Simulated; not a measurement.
# Ta2AlN3: from a guess to a relaxed structure, part 3 of 3

Where does this trial cell of Ta2AlN3 go when cell and atoms are let free?

DFT PBE, scalar-relativistic, plane waves, PAW. Earlier steps stand in the parts before.

## 6. Full relaxation

The end of the coarse run is made exact in the group found at a tolerance of 0.06 Å and reduced to its primitive cell.

Input file input.yaml:

```yaml
crystal:
  lattice:
    - [5.1224123425, 0.0, 0.0]
    - [-2.5612061713, 4.4361392173, 0.0]
    - [0.0, 0.0, 2.9371437241]
  atoms:
    - { symbol: Ta, position: [0.3333333333, 0.6666666667, 0.5] }
    - { symbol: Ta, position: [0.6666666667, 0.3333333333, 0.5] }
    - { symbol: Al, position: [0.0, 0.0, 0.0] }
    - { symbol: "N", position: [0.3664621773, 0.0, 0.0] }
    - { symbol: "N", position: [0.6335378227, 0.6335378227, 0.0] }
    - { symbol: "N", position: [0.0, 0.3664621773, 0.0] }
basis:
  ecutwfc: 420
kpoints:
  mp_grid: { grid: [12, 12, 12] }
hamiltonian:
  xc: pbe
scf:
  occupations: { method: gaussian, width: 0.1 }
output:
  forces: true
  stress: true
  eigenvalues: true
relax:
  adjacent_minimum: "off"
  f_tol: 0.01
  max_steps: 80
  cell: { stress_tol: 0.05 }
```

The run is started by

```console
dft run input.yaml --threads 1 --pin off --max-ram 2560MiB --backend cpu --events-out ev --progress --plain --runs-dir out
```

What it wrote:

```text
Warning: RAYON_NUM_THREADS=1 ignored (pool sized by the plan → 1); use --threads N
Engine: dft, x86_64-unknown-linux-gnu
Pseudopotentials: kind: paw
Pseudopotential: Ta, paw, valence charge 13, recommended cutoff 420 eV (normal), Ta.paw
Pseudopotential: Al, paw, valence charge 3, recommended cutoff 420 eV (normal), Al.paw
Pseudopotential: N, paw, valence charge 5, recommended cutoff 420 eV (normal), N.paw
Functional definition: PBE
  parameter kappa = 0.804
  parameter beta = 0.06672455060314922
  exchange = pbe_x(kappa = kappa, mu = beta*pi^2/3)
  correlation = pbe_c(beta = beta)
Crystal: 6 atoms, lattice volume = 66.743 Å³
Basis set: ecut = 420 eV, 1287 PW (Γ), exchange–correlation on 72×72×40 points (8 copies of the dense FFT grid, shifted against one another)
Bands: 28, of which v1, the nominal top of the filled ones, is band 22 counted from 1 (21 counted from 0)
Symmetry: 12 space group operations
Space group: P-62m (ITA 189), of the structure as read, at distance tolerance 4.1e-5 Å
k-points: 133 of 1728 (time reversal used)
Non-local potential: Ta, projectors of the file, l = 0: 3, l = 1: 2, l = 2: 2, l = 3: 1
Non-local potential: Al, projectors of the file, l = 0: 2, l = 1: 2, l = 2: 1
Non-local potential: N, projectors of the file, l = 0: 2, l = 1: 2, l = 2: 1
PAW form: soft (Blöchl's): semilocal exchange-correlation on the pseudo side does not see the compensation charge
PAW one-centre angular grid: Ta, 590 points (default); XC on 64 Gauss nodes
PAW one-centre angular grid: Al, 110 points (default); XC on 64 Gauss nodes
PAW one-centre angular grid: N, 110 points (default); XC on 64 Gauss nodes
Initial density: superposition of atomic densities (neutral atoms: chi_scale 0, normalization atom), corrected by the library's trained network
Initial wavefunctions: pseudopotential atomic-orbital guess
Functional: x = pbe(κ = 0.804, μ = 0.2195149727645171), c = pbe(β = 0.06672455060314922)
SCF iter   1: F=—  HF=-21559.382530 eV  |F-HF|=—  |Δ(HF+E_count)|=         —  Δρ=9.50e-3  dr2=8.86e-2  ethr=1.77e-3  ⟨swp⟩=5.4  Hψ=16674  notcnv=0  defer=1
preconditioner: auto → Kerker (q_TF=auto, 2.545 Å⁻¹)  [metal: Δε(μ)=0.009 eV  Ē_g=9.824 eV  σ=0.100 eV  W_gap=0.05  n_scr=14 (ndim 8)  ℏωp=24.1 eV  f_vac=0.000  D(μ)=1.40/eV (n_scr^D=6)]
SCF iter   2: F=—  HF=-21559.373498 eV  |F-HF|=—  |Δ(HF+E_count)|=   9.03e-3  Δρ=5.96e-3  dr2=3.76e-2  ethr=2.01e-4  ⟨swp⟩=1.0  Hψ=4788  notcnv=0  defer=3
SCF iter   3: F=—  HF=-21559.366377 eV  |F-HF|=—  |Δ(HF+E_count)|=   7.12e-3  Δρ=8.91e-4  dr2=6.76e-4  ethr=8.55e-5  ⟨swp⟩=2.3  Hψ=4909  notcnv=0  defer=3
SCF iter   4: F=—  HF=-21559.366231 eV  |F-HF|=—  |Δ(HF+E_count)|=   1.46e-4  Δρ=4.49e-4  dr2=1.13e-4  ethr=1.54e-6  ⟨swp⟩=2.0  Hψ=5265  notcnv=0  defer=3
SCF iter   5: F=—  HF=-21559.366207 eV  |F-HF|=—  |Δ(HF+E_count)|=   2.34e-5  Δρ=9.82e-5  dr2=5.37e-6  ethr=2.57e-7  ⟨swp⟩=2.0  Hψ=5260  notcnv=0  defer=3
SCF iter   6: F=—  HF=-21559.366172 eV  |F-HF|=—  |Δ(HF+E_count)|=   3.52e-5  Δρ=2.35e-5  dr2=3.47e-7  ethr=1.22e-8  ⟨swp⟩=2.0  Hψ=4974  notcnv=0  defer=4
SCF iter   7: F=-21559.366172 eV  HF=-21559.366172 eV  |F-HF|=1.89e-9  |Δ(HF+E_count)|=   4.67e-8  Δρ=4.51e-6  dr2=1.27e-8  ethr=2.27e-10  ⟨swp⟩=9.0  Hψ=15255  notcnv=0
SCF 1 converged in 7 iterations: F = -21559.366172 eV  dr2 = 1.27e-8
relax step   1: F+E_penalty+E_count = -21559.36617214 eV  Δ(F+E_penalty+E_count) = +0.000e0 eV  max|allowed force component| = 8.394e-2 eV/Å  Δτ_max = 0.0000 Å  P = -0.127 GPa  Ω = 66.743 Å³  (7 SCF iters, dr2 threshold 1.00e-7 eV, accepted)
Crystal: 6 atoms, lattice volume = 66.629 Å³
Initial density: handed on by an earlier stage of this run
Initial wavefunctions: those handed on with the density
iter 1 solved again at ethr=3.75e-6 eV; its pass at ethr=3.10e-3 eV (dr2=1.65e-3 eV) is discarded
SCF iter   1: F=—  HF=-21559.363401 eV  |F-HF|=—  |Δ(HF+E_count)|=         —  Δρ=1.79e-3  dr2=1.60e-3  ethr=3.75e-6  ⟨swp⟩=1.9  Hψ=22857  notcnv=0
preconditioner: auto → Kerker (q_TF=auto, 2.546 Å⁻¹)  [metal: Δε(μ)=0.007 eV  Ē_g=9.815 eV  σ=0.100 eV  W_gap=0.04  n_scr=14 (ndim 8)  ℏωp=24.1 eV  f_vac=0.000  D(μ)=1.69/eV (n_scr^D=8)]
SCF iter   2: F=—  HF=-21559.363081 eV  |F-HF|=—  |Δ(HF+E_count)|=   3.19e-4  Δρ=9.93e-4  dr2=5.60e-4  ethr=3.64e-6  ⟨swp⟩=1.2  Hψ=3891  notcnv=0
SCF iter   3: F=—  HF=-21559.362865 eV  |F-HF|=—  |Δ(HF+E_count)|=   2.17e-4  Δρ=3.20e-4  dr2=6.66e-5  ethr=1.27e-6  ⟨swp⟩=2.7  Hψ=5990  notcnv=0
SCF iter   4: F=—  HF=-21559.362848 eV  |F-HF|=—  |Δ(HF+E_count)|=   1.68e-5  Δρ=8.51e-5  dr2=2.83e-6  ethr=1.51e-7  ⟨swp⟩=2.0  Hψ=5377  notcnv=0
SCF iter   5: F=-21559.362848 eV  HF=-21559.362848 eV  |F-HF|=3.26e-8  |Δ(HF+E_count)|=   2.95e-7  Δρ=1.08e-5  dr2=7.73e-8  ethr=1.36e-9  ⟨swp⟩=6.5  Hψ=16259  notcnv=0
the search or the solves at the SCF's close seem to have found levels that the self-consistency loop had missed (the run counts 1). By its estimate they hold under 1e-12 electrons; where the run keeps them, the occupations were computed again with them
SCF 2 converged in 5 iterations: F = -21559.362848 eV  dr2 = 7.73e-8
relax step   2: F+E_penalty+E_count = -21559.36284763 eV  Δ(F+E_penalty+E_count) = +3.325e-3 eV  max|allowed force component| = 2.140e-2 eV/Å  Δτ_max = 0.0097 Å  P = +0.256 GPa  Ω = 66.629 Å³  energy of the carried Pulay correction = +3.216e-4 eV  (5 SCF iters, dr2 threshold 6.00e-7 eV, rejected (line search))
Crystal: 6 atoms, lattice volume = 66.687 Å³
iter 1 solved again at ethr=1.41e-6 eV; its pass at ethr=3.10e-3 eV (dr2=6.21e-4 eV) is discarded
SCF iter   1: F=—  HF=-21559.368180 eV  |F-HF|=—  |Δ(HF+E_count)|=         —  Δρ=1.17e-3  dr2=6.92e-4  ethr=1.41e-6  ⟨swp⟩=2.5  Hψ=22032  notcnv=0
preconditioner: auto → Kerker (q_TF=auto, 2.546 Å⁻¹)  [metal: Δε(μ)=0.042 eV  Ē_g=9.816 eV  σ=0.100 eV  W_gap=0.22  n_scr=14 (ndim 8)  ℏωp=24.1 eV  f_vac=0.000  D(μ)=1.56/eV (n_scr^D=6)]
SCF iter   2: F=—  HF=-21559.368036 eV  |F-HF|=—  |Δ(HF+E_count)|=   1.44e-4  Δρ=6.47e-4  dr2=2.39e-4  ethr=1.41e-6  ⟨swp⟩=1.6  Hψ=4388  notcnv=0
SCF iter   3: F=—  HF=-21559.367963 eV  |F-HF|=—  |Δ(HF+E_count)|=   7.27e-5  Δρ=1.95e-4  dr2=2.46e-5  ethr=5.42e-7  ⟨swp⟩=2.7  Hψ=6207  notcnv=0
SCF iter   4: F=—  HF=-21559.367912 eV  |F-HF|=—  |Δ(HF+E_count)|=   5.12e-5  Δρ=5.30e-5  dr2=1.09e-6  ethr=5.60e-8  ⟨swp⟩=2.0  Hψ=5376  notcnv=0
SCF iter   5: F=—  HF=-21559.367916 eV  |F-HF|=—  |Δ(HF+E_count)|=   4.63e-6  Δρ=6.47e-6  dr2=2.59e-8  ethr=2.49e-9  ⟨swp⟩=2.9  Hψ=6214  notcnv=0
SCF iter   6: F=—  HF=-21559.367916 eV  |F-HF|=—  |Δ(HF+E_count)|=  5.53e-10  Δρ=1.56e-6  dr2=1.58e-9  ethr=5.88e-11  ⟨swp⟩=2.1  Hψ=5380  notcnv=0
SCF iter   7: F=—  HF=-21559.367916 eV  |F-HF|=—  |Δ(HF+E_count)|=  2.47e-10  Δρ=3.21e-7  dr2=7.32e-11  ethr=3.60e-12  ⟨swp⟩=2.7  Hψ=5485  notcnv=0
SCF iter   8: F=-21559.367916 eV  HF=-21559.367916 eV  |F-HF|=7.28e-12  |Δ(HF+E_count)|=  7.28e-12  Δρ=5.98e-8  dr2=2.31e-12  ethr=1.00e-12  ⟨swp⟩=4.2  Hψ=11840  notcnv=0
the search or the solves at the SCF's close seem to have found levels that the self-consistency loop had missed (the run counts 1). By its estimate they hold under 1e-12 electrons; where the run keeps them, the occupations were computed again with them
SCF 3 converged in 8 iterations: F = -21559.367916 eV  dr2 = 2.31e-12
relax step   3: F+E_penalty+E_count = -21559.36791642 eV  Δ(F+E_penalty+E_count) = -1.744e-3 eV  max|allowed force component| = 2.644e-2 eV/Å  Δτ_max = 0.0045 Å  P = +0.069 GPa  Ω = 66.687 Å³  energy of the carried Pulay correction = +1.581e-4 eV  (8 SCF iters, accepted)
Crystal: 6 atoms, lattice volume = 66.697 Å³
iter 1 solved again at ethr=4.30e-8 eV; its pass at ethr=3.10e-3 eV (dr2=1.89e-5 eV) is discarded
SCF iter   1: F=—  HF=-21559.368008 eV  |F-HF|=—  |Δ(HF+E_count)|=         —  Δρ=1.79e-4  dr2=2.01e-5  ethr=4.30e-8  ⟨swp⟩=2.0  Hψ=19980  notcnv=0
preconditioner: auto → Kerker (q_TF=auto, 2.546 Å⁻¹)  [metal: Δε(μ)=0.041 eV  Ē_g=9.817 eV  σ=0.100 eV  W_gap=0.22  n_scr=14 (ndim 8)  ℏωp=24.1 eV  f_vac=0.000  D(μ)=1.56/eV (n_scr^D=6)]
SCF iter   2: F=—  HF=-21559.367960 eV  |F-HF|=—  |Δ(HF+E_count)|=   4.83e-5  Δρ=1.08e-4  dr2=7.46e-6  ethr=4.30e-8  ⟨swp⟩=1.0  Hψ=3724  notcnv=0
SCF iter   3: F=—  HF=-21559.367957 eV  |F-HF|=—  |Δ(HF+E_count)|=   2.28e-6  Δρ=3.42e-5  dr2=8.95e-7  ethr=1.70e-8  ⟨swp⟩=2.0  Hψ=4904  notcnv=0
SCF iter   4: F=—  HF=-21559.367957 eV  |F-HF|=—  |Δ(HF+E_count)|=   2.17e-7  Δρ=1.03e-5  dr2=7.55e-8  ethr=2.03e-9  ⟨swp⟩=2.0  Hψ=5404  notcnv=0
SCF iter   5: F=-21559.367957 eV  HF=-21559.367957 eV  |F-HF|=3.22e-9  |Δ(HF+E_count)|=   1.27e-8  Δρ=2.96e-6  dr2=5.65e-9  ethr=1.24e-10  ⟨swp⟩=4.1  Hψ=11759  notcnv=0
SCF 4 converged in 5 iterations: F = -21559.367957 eV  dr2 = 5.65e-9
relax step   4: F+E_penalty+E_count = -21559.36795723 eV  Δ(F+E_penalty+E_count) = -4.080e-5 eV  max|allowed force component| = 7.578e-4 eV/Å  Δτ_max = 0.0014 Å  P = +0.024 GPa  Ω = 66.697 Å³  energy of the carried Pulay correction = +1.284e-4 eV  (5 SCF iters, dr2 threshold 5.45e-8 eV, accepted)
Initial wavefunctions: pseudopotential atomic-orbital guess (no wavefunctions were taken with the density)
iter 1 solved again at ethr=3.06e-8 eV; its pass at ethr=3.10e-3 eV (dr2=1.35e-5 eV) is discarded
SCF iter   1: F=—  HF=-21559.367860 eV  |F-HF|=—  |Δ(HF+E_count)|=         —  Δρ=1.72e-5  dr2=2.18e-8  ethr=3.06e-8  ⟨swp⟩=3.3  Hψ=26933  notcnv=0
preconditioner: auto → Kerker (q_TF=auto, 2.546 Å⁻¹)  [metal: Δε(μ)=0.041 eV  Ē_g=9.818 eV  σ=0.100 eV  W_gap=0.22  n_scr=14 (ndim 8)  ℏωp=24.1 eV  f_vac=0.000  D(μ)=1.56/eV (n_scr^D=6)]
SCF iter   2: F=—  HF=-21559.367823 eV  |F-HF|=—  |Δ(HF+E_count)|=   3.74e-5  Δρ=9.21e-6  dr2=7.18e-9  ethr=4.95e-11  ⟨swp⟩=2.8  Hψ=6812  notcnv=0
SCF iter   3: F=—  HF=-21559.367823 eV  |F-HF|=—  |Δ(HF+E_count)|=   3.01e-8  Δρ=1.16e-6  dr2=8.12e-10  ethr=1.63e-11  ⟨swp⟩=2.0  Hψ=5583  notcnv=0
SCF iter   4: F=-21559.367823 eV  HF=-21559.367823 eV  |F-HF|=7.28e-12  |Δ(HF+E_count)|=  4.73e-11  Δρ=3.17e-7  dr2=4.48e-11  ethr=1.00e-12  ⟨swp⟩=3.5  Hψ=15012  notcnv=0
SCF 5 converged in 4 iterations: F = -21559.367823 eV  dr2 = 4.48e-11
relax step   5: F+E_penalty+E_count = -21559.36782264 eV  Δ(F+E_penalty+E_count) = +1.346e-4 eV  max|allowed force component| = 7.862e-4 eV/Å  Δτ_max = 0.0000 Å  P = +0.022 GPa  Ω = 66.697 Å³  stress off target by 3.06e-2 GPa  SCF on the basis re-selected at this cell (its energy is not comparable with the rows above)  (4 SCF iters)
basis re-selected at this cell: Δ(F+E_penalty+E_count) = +1.346e-4 eV, ΔP = -0.003 GPa vs the last step (what re-selecting the basis moved, of the pressure what is left beyond the Pulay correction that the steps carried, after the strain that the cell walked since its last selection, with what the two solves' SCF thresholds leave and, on support functions, any second-order correction that the steps lacked; it is no measure of the basis error at this ecutwfc). This SCF's stress stands 3.06e-2 GPa from its target on what of the cell is left free (relax.cell.stress_tol is 5.00e-2 GPa) and its largest allowed force component is 7.86e-4 eV/Å (relax.f_tol is 1.00e-2 eV/Å): within both
SCF converged after 4 iterations
Free energy (F): -21559.367823 eV
Harris-Foulkes:  -21559.367823 eV  (|F-HF|=7.28e-12)
Internal energy: -21559.360014 eV  (E = F + TS)
E sigma→0 (E₀):  -21559.363918 eV
Entropy (-TS):   -0.007808 eV (-1.301 meV/atom)
Fermi energy:    16.189894 eV
--- Per-component energies (eV) ---
  E_band       = -186.948410
  E_kinetic    = 1154.278149
  E_local      = -2069.558795  (includes V_loc(G=0)·N_el)
  E_nonlocal   = 174.363365
  E_hartree    = 755.908480
  E_xc         = -659.775656
  E_vxc        = -670.182535  (∫ρ·V_xc dr)
  E_paw        = -17642.880403  (= ΣΔE_a)
  E_vpaw       = -287.666037  (= ΣTr[D̂ρ^β])
  E_aug_tail   = 0.000593  (compensation charges beyond the density's cutoff)
  E_ewald      = -3271.695746
  E_smearing   = -0.007808  (= −TS)
  E_closure    = 0.000000  (closes the sum)
  Σ components = -21559.367823   (vs F -21559.367823, Δ=0.00e0)
--- Forces (eV/Å), atoms counted from 1 ---
  atom   1  Ta    -0.00000000    -0.00000000     0.00000000
  atom   2  Ta    -0.00000000     0.00000000     0.00000000
  atom   3  Al    -0.00000000    -0.00000000    -0.00000000
  atom   4  N      0.00078620     0.00000000     0.00000000
  atom   5  N     -0.00039310    -0.00068087    -0.00000000
  atom   6  N     -0.00039310     0.00068087     0.00000000
  max |Σ_I F_I| component: 3.37e-16 eV/Å
--- Stress (GPa, compression-positive) ---
        0.017002       0.000000       0.000000
        0.000000       0.017002       0.000000
        0.000000       0.000000       0.030624
  P = ⅓ Tr σ = 0.0215 GPa (0.215 kbar)
--- Band table (eV; the first three rows and the last of 133) ---
  k-point 0: bands = ["-52.5445", "-52.4910", "-19.3641", "-19.3641", "-18.9043", "-18.9043", "-18.8254", "-18.7125", "-1.5158", "1.0559", "1.0559", "8.0714", "8.7533", "9.5116", "9.5116", "11.3902", "11.3902", "12.4964", "12.4964", "13.2647", "13.8394", "16.3853", "17.2803", "17.2803", "18.1077", "18.1077", "18.7914", "18.9899"]
  k-point 1: bands = ["-52.5419", "-52.4885", "-19.3558", "-19.3558", "-18.8986", "-18.8986", "-18.8795", "-18.7597", "-1.3962", "1.0350", "1.0350", "8.2903", "8.8758", "9.4136", "9.4136", "11.3213", "11.3213", "12.3288", "12.4719", "12.4719", "14.6149", "16.5653", "17.0071", "17.0071", "18.4064", "18.4064", "18.9002", "19.2347"]
  k-point 2: bands = ["-52.5350", "-52.4818", "-19.3332", "-19.3332", "-19.0248", "-18.8870", "-18.8830", "-18.8830", "-1.0595", "0.9749", "0.9749", "8.9068", "9.1659", "9.1659", "9.1971", "11.0918", "11.1711", "11.1711", "12.3597", "12.3597", "15.5605", "16.8010", "16.8010", "16.9382", "18.5084", "18.5084", "19.2218", "20.0078"]
  k-point 132: bands = ["-52.4802", "-52.4802", "-19.4846", "-19.4846", "-19.2901", "-19.0313", "-19.0313", "-18.7648", "0.2296", "0.7991", "0.7991", "9.2431", "9.2431", "9.3164", "9.3924", "10.3994", "10.3994", "10.7575", "12.1590", "12.1590", "13.7828", "15.8580", "15.8580", "19.6315", "19.8974", "20.1206", "20.5584", "20.5584"]
--- Relaxed structure (4 steps of the walk, 3 accepted, 1 SCFs on fresh bases) ---
  F+E_penalty+E_count = -21559.36782264 eV   max|allowed force component| = 7.862e-4 eV/Å   (the final SCF, on the basis selected at the relaxed cell)
  cell:  # Å, volume = 66.6974 Å³
    - [5.114422145931092, 2.8822466355836865e-11, -5.066858972641354e-36]
    - [-2.557211072990507, 4.429219504039638, -1.8545991013303994e-36]
    - [-2.9052899370818266e-36, -2.9052899370818266e-36, 2.9443208379923234]
  atoms:
    - { symbol: Ta, position: [0.33333333333333326, 0.6666666666666667, 0.5000000000000001] }
    - { symbol: Ta, position: [0.6666666666666667, 0.33333333333333337, 0.5000000000000001] }
    - { symbol: Al, position: [-1.8183937399407658e-20, -8.146739911809893e-21, 9.055679078826712e-72] }
    - { symbol: N, position: [0.36760174759249836, 1.757754762707349e-22, -8.352389719038111e-53] }
    - { symbol: N, position: [0.6323982524075017, 0.6323982524075017, -5.011433831422867e-52] }
    - { symbol: N, position: [2.7755575615628914e-17, 0.36760174759249836, -1.6704779438076223e-52] }
```

It took 57 s on 1 thread of Intel Xeon 6975P-C (Granite Rapids), shared host; peak memory 0.52 GiB.

Step by step:

| step | E - E(step 1) (eV/cell) | largest force component (eV/Å) | pressure (GPa) | volume (Å³) |
| --- | --- | --- | --- | --- |
| 1 | 0.0000 | 0.0839 | -0.13 | 66.74 |
| 2 | 0.0033 | 0.0214 | 0.26 | 66.63 |
| 3 | -0.0017 | 0.0264 | 0.07 | 66.69 |
| 4 | -0.0018 | 0.0008 | 0.02 | 66.70 |
| 5 | -0.0017 | 0.0008 | 0.02 | 66.70 |

Step 1 is the start. Step 5 repeats the geometry before it on a plane-wave basis chosen anew for that cell, so its energy need not be comparable with the rows above. Step 2 was tried and not accepted.

|  | before | after | change |
| --- | --- | --- | --- |
| a (Å) | 5.122 | 5.114 | -0.2 % |
| b (Å) | 5.122 | 5.114 | -0.2 % |
| c (Å) | 2.937 | 2.944 | +0.2 % |
| volume (Å³/atom) | 11.12 | 11.12 | -0.1 % |
| shortest distance (Å) | 1.877 | 1.880 | +0.2 % |
| space group (0.01 Å) | P-62m | P-62m | same |

The run keeps the 12 symmetry operations of the start, so it could not have lowered the symmetry.

## 7. Changing settings: mp_grid.grid [18, 18, 18]

input.yaml, as its differences from that of step 6:

```diff
@@ -15,3 +15,3 @@
 kpoints:
-  mp_grid: { grid: [12, 12, 12] }
+  mp_grid: { grid: [18, 18, 18] }
 hamiltonian:
@@ -22,4 +22,4 @@
   forces: true
+  eigenvalues: true
   stress: true
-  eigenvalues: true
 relax:
```

The run is started by

```console
dft run input.yaml --threads 1 --pin off --max-ram 2560MiB --backend cpu --events-out ev --progress --plain --runs-dir out
```

What it wrote, shortened:

```text
Warning: RAYON_NUM_THREADS=1 ignored (pool sized by the plan → 1); use --threads N
[...]
[... 5 set-up lines as earlier in the session ...]
[...]
Crystal: 6 atoms, lattice volume = 66.743 Å³
[...]
  atoms:
    - { symbol: Ta, position: [0.3333333333333333, 0.6666666666666669, 0.5] }
    - { symbol: Ta, position: [0.6666666666666669, 0.33333333333333337, 0.5] }
    - { symbol: Al, position: [5.164826146263305e-21, 2.4440219735751018e-20, -4.527839539413356e-72] }
    - { symbol: N, position: [0.367744677764006, 1.8130815942391393e-20, 1.6704779438076223e-52] }
    - { symbol: N, position: [0.6322553222359941, 0.6322553222359942, -1.6704779438076223e-52] }
    - { symbol: N, position: [-2.7755575615628914e-17, 0.36774467776400593, -2.088097429759528e-52] }
```

Run time: 2.6 min. Hardware: 1 thread of Intel Xeon 6975P-C (Granite Rapids), shared host; peak memory 0.83 GiB.

```csv
run,ending,energy change,pressure (GPa),gap (eV),force (eV/Å),cycles,time
step 6,converged,0,0.0,0.00,0.00,-,57 s
variant,converged,0.0 meV/atom,0.0,0.00,0.00,-,2.6 min
```

Changing the k-point mesh hardly moves the energy: 0.0 meV/atom. Cost: 2.6 min against 57 s.

## 8. Results

The summary covers parts 1 to 3. Changes of volume or cell count from the first structure of part 1.

| quantity | value |
| --- | --- |
| symmetry at the end (tolerance 0.05 Å) | space group P-62m (No. 189) |
| conventional cell | a = 5.114 Å, b = 5.114 Å, c = 2.944 Å, α = 90.00°, β = 90.00°, γ = 120.00° |
| volume | 11.12 Å³/atom |
| energy over the elements (uncorrected; H, N, O, F and Cl as molecules) | -0.89 eV/atom |
| gap on the mesh | none (metal) |

The space group P-62m (No. 189) is kept, and the volume per atom shrinks by 16.6 % from the first guess. It lies below the elements, which doesn't yet make it stable: competing phases were not computed in this session. No finished test with a distortion of lower symmetry is shown, so the end may be a saddle point. Spin-orbit coupling is left out for Ta. Other magnetic orders were not searched.
